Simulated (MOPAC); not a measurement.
# C9H7N (quinoline) at PM6-D3

Aim: the vertical ionisation energy of C9H7N (quinoline) at PM6-D3, from 2 runs. 

Program for the calculation: MOPAC 23.2.5.

8 further runs of the same task are left out: 8 set aside as unsound or not needed.

## (1) The molecule

The species is C9H7N (17 atoms), meant as a singlet with charge 0. SMILES: `c1ccc2ncccc2c1`. The shape was relaxed beforehand at PM6-D3.

Some bond lengths: C1–C2 1.428 Å, C2–C3 1.371 Å, C3–C4 1.434 Å, C4–N5 1.393 Å, N5–C6 1.329 Å, C6–C7 1.435 Å, C7–C8 1.371 Å, C4–C9 1.424 Å, C8–C9 1.430 Å, C1–C10 1.372 Å, C9–C10 1.429 Å, C1–H11 1.089 Å, C2–H12 1.090 Å, C3–H13 1.091 Å, C6–H14 1.098 Å, C7–H15 1.087 Å. Some angles: C1–C2–C3 120.8°, C2–C1–C10 120.7°, C2–C3–C4 119.7°, C3–C4–N5 118.5°, C3–C4–C9 119.7°, N5–C4–C9 121.8°, C4–N5–C6 118.2°, N5–C6–C7 123.4°, C6–C7–C8 119.0°, C7–C8–C9 119.6°.

## (2) Vibrational wavenumbers at PM6-D3

Contents of input.mop:

```
PM6-D3 FORCE THERMO(298,398,100) AUX(PRECISION=6) T=10M THREADS=1
frequencies of C9H7N
c1ccc2ncccc2c1
C      1.274050 +1    -1.722715 +1     1.118787 +1
C      2.116980 +1    -1.299618 +1     0.047074 +1
C      1.712132 +1    -0.314613 +1    -0.816371 +1
C      0.427579 +1     0.298104 +1    -0.641486 +1
N      0.041478 +1     1.296226 +1    -1.533200 +1
C     -1.150081 +1     1.861099 +1    -1.366824 +1
C     -2.057575 +1     1.495615 +1    -0.316831 +1
C     -1.689064 +1     0.514322 +1     0.567472 +1
C     -0.415576 +1    -0.121636 +1     0.426829 +1
C      0.040531 +1    -1.151102 +1     1.306281 +1
H      1.631858 +1    -2.508255 +1     1.783026 +1
H      3.089859 +1    -1.776790 +1    -0.069989 +1
H      2.338060 +1     0.025916 +1    -1.642877 +1
H     -1.433905 +1     2.645039 +1    -2.080677 +1
H     -3.016043 +1     2.002873 +1    -0.244201 +1
H     -2.347108 +1     0.205647 +1     1.379582 +1
H     -0.608151 +1    -1.468428 +1     2.121500 +1
```

The run is started by

```
$ mopac input.mop
```

input.out:

```text
MOPAC v23.2.5
PM6-D3 CALCULATION RESULTS
[...]
           Empirical Formula: C9 H7 N  =    17 atoms
      MOLECULAR POINT GROUP   :   Cs
[...]
 DIPOLE           X         Y         Z       TOTAL
 POINT-CHG.    -1.327    -0.317     0.000     1.364
 HYBRID        -0.933     0.103     0.000     0.939
 SUM           -2.260    -0.214     0.000     2.270
          GRADIENT NORM =   0.01054
[...]
          ZERO POINT ENERGY      79.984 KCAL/MOL
[...]
 FREQUENCY           150.14         C  6 -- C  7         +15.2% (180.3%)      0.0%
[...]
 FREQUENCY           162.44         C  1 -- C 10         +10.5% (150.6%)      0.0%
[...]
 FREQUENCY          2747.97         C  1 -- H 11         +38.9% ( 63.1%)    100.0%
[...]
 FREQUENCY          2752.67         C  2 -- H 12         +37.0% ( 61.5%)    100.0%
[...]
 FREQUENCY          2760.74         C  7 -- H 15         +47.2% ( 69.4%)    100.0%
[...]
 FREQUENCY          2764.93         C  7 -- H 15         +34.5% ( 59.2%)    100.0%
[...]
   TEMP. (K)   PARTITION FUNCTION   H.O.F.    ENTHALPY  HEAT CAPACITY ENTROPY
                                   KCAL/MOL   CAL/MOLE    CAL/K/MOL  CAL/K/MOL
 298.00  VIB.     0.1158D+02                  2623.4384    22.7465    13.6705
         ROT.     0.4645D+06                   888.2803     2.9808    28.9115
         INT.     0.5379D+07                  3511.7187    25.7273    42.5819
         TRA.     0.1419D+28                  1480.4672     4.9680    40.4785
         TOT.                       47.303    4992.1859    30.6953    83.0605
 298.00  VIB.     0.1158D+02                  2623.4384    22.7465    13.6705
         ROT.     0.4645D+06                   888.2803     2.9808    28.9115
[...]
           FORCE CONSTANT IN CARTESIAN COORDINATES (Millidynes/A)
    ATOM   CHEMICAL       X               Y               Z
   NUMBER   SYMBOL  FORCE CONSTANT  FORCE CONSTANT  FORCE CONSTANT
      1       C        9.532608       10.582427        2.189923
      2       C        9.553885       10.606872        2.203541
      3       C        9.418873       10.701790        2.173875
      4       C       10.157420       10.497474        2.467924
      5       N        6.955474       10.872735        1.198981
      6       C        8.972503       10.670196        2.360096
      7       C        9.364976       10.681684        2.150647
      8       C        9.622101       10.663596        2.244883
      9       C       10.245472       10.871801        2.298964
     10       C        9.463600       10.765029        2.196234
[...]
 * JOB ENDED NORMALLY *
[...]
```

Run time: 0.95 s. Hardware: 1 thread of AMD EPYC 7R43 (Zen 3), shared host.

## (3) The doublet cation: a single-point energy at PM6-D3

Contents of c9h7n.mop:

```
PM6-D3 CHARGE=1 1SCF UHF DISP THREADS=1 AUX(PRECISION=6)
job C9H7N

C 1.274050 1 -1.722715 1 1.118787 1
C 2.116980 1 -1.299618 1 0.047074 1
C 1.712132 1 -0.314613 1 -0.816371 1
C 0.427579 1 0.298104 1 -0.641486 1
N 0.041478 1 1.296226 1 -1.533200 1
C -1.150081 1 1.861099 1 -1.366824 1
C -2.057575 1 1.495615 1 -0.316831 1
C -1.689064 1 0.514322 1 0.567472 1
C -0.415576 1 -0.121636 1 0.426829 1
C 0.040531 1 -1.151102 1 1.306281 1
H 1.631858 1 -2.508255 1 1.783026 1
H 3.089859 1 -1.776790 1 -0.069989 1
H 2.338060 1 0.025916 1 -1.642877 1
H -1.433905 1 2.645039 1 -2.080677 1
H -3.016043 1 2.002873 1 -0.244201 1
H -2.347108 1 0.205647 1 1.379582 1
H -0.608151 1 -1.468428 1 2.121500 1
```

The run is started by

```
$ mopac c9h7n.mop
```

c9h7n.out (excerpt; [...] marks lines left out):

```text
MOPAC v23.2.5
PM6-D3 CALCULATION RESULTS
[...]
           Empirical Formula: C9 H7 N  =    17 atoms
      MOLECULAR POINT GROUP   :   Cs
[...]
     SCF FIELD WAS ACHIEVED
[...]
                              SUM =        252.85770 KCAL/MOL = FINAL HEAT OF FORMATION
          TOTAL ENERGY            =      -1366.79243 EV
          ELECTRONIC ENERGY       =      -6891.87362 EV
          CORE-CORE REPULSION     =       5525.08118 EV
          COSMO AREA              =        163.33 SQUARE ANGSTROMS
          COSMO VOLUME            =        161.39 CUBIC ANGSTROMS
          IONIZATION POTENTIAL    =         14.576513 EV
          ALPHA SOMO LUMO (EV)    =        -14.577 -6.185
          BETA  SOMO LUMO (EV)    =        -14.801 -8.437
          NO. OF ALPHA ELECTRONS  =         24
          NO. OF BETA  ELECTRONS  =         23
          MOLECULAR WEIGHT        =        129.1610         POINT GROUP:  Cs
[...]
                             CARTESIAN COORDINATES
   1    C        1.274050000    -1.722715000     1.118787000
[...]
              NET ATOMIC CHARGES AND DIPOLE CONTRIBUTIONS
  ATOM NO.   TYPE          CHARGE      No. of ELECS.   s-Pop       p-Pop
    1          C          -0.036087        4.0361     1.13181     2.90428
    2          C          -0.163115        4.1631     1.12075     3.04237
    3          C           0.059716        3.9403     1.13883     2.80145
    4          C           0.151776        3.8482     1.09882     2.74941
    5          N          -0.252146        5.2521     1.71151     3.54064
    6          C           0.152407        3.8476     1.13410     2.71350
    7          C          -0.241669        4.2417     1.12717     3.11450
    8          C           0.033525        3.9665     1.11774     2.84873
    9          C          -0.190819        4.1908     1.09651     3.09431
   10          C           0.084492        3.9155     1.13542     2.78009
   11          H           0.200208        0.7998     0.79979
   12          H           0.209310        0.7907     0.79069
[...]
 DIPOLE           X         Y         Z       TOTAL
 POINT-CHG.     0.416    -1.906     1.924     2.740
 HYBRID        -0.490    -0.308     0.696     0.905
 SUM           -0.075    -2.214     2.620     3.431
[...]
                    (S**2)  =    0.823981
[...]
 * JOB ENDED NORMALLY *
[...]
```

Run time: 0.3 s. Hardware: 1 thread of AMD EPYC 7R43 (Zen 3), shared host.

## (4) Summary of results

At PM6-D3:

```
                                          quantity           value
                  run 2, PM6-D3: heat of formation   47.3 kcal/mol
         run 2, PM6-D3: lowest harmonic wavenumber        150 cm⁻¹
        run 2, PM6-D3: highest harmonic wavenumber       2765 cm⁻¹
                  run 2, PM6-D3: zero-point energy    334.7 kJ/mol
                      doublet cation: total energy    -50.22870 Eh
        doublet cation: HOMO energy (over α and β)       -14.58 eV
        doublet cation: LUMO energy (over α and β)        -8.44 eV
                 doublet cation: dispersion energy   -14.19 kJ/mol
                 doublet cation: heat of formation  252.9 kcal/mol
                              doublet cation: ⟨S²⟩           0.824
vertical ionisation energy (to the doublet cation)        8.914 eV
```

Removing an electron at fixed nuclei costs 8.91 eV (860 kJ/mol). All 45 modes (run 2, PM6-D3) are real, so the shape is a minimum at this level.
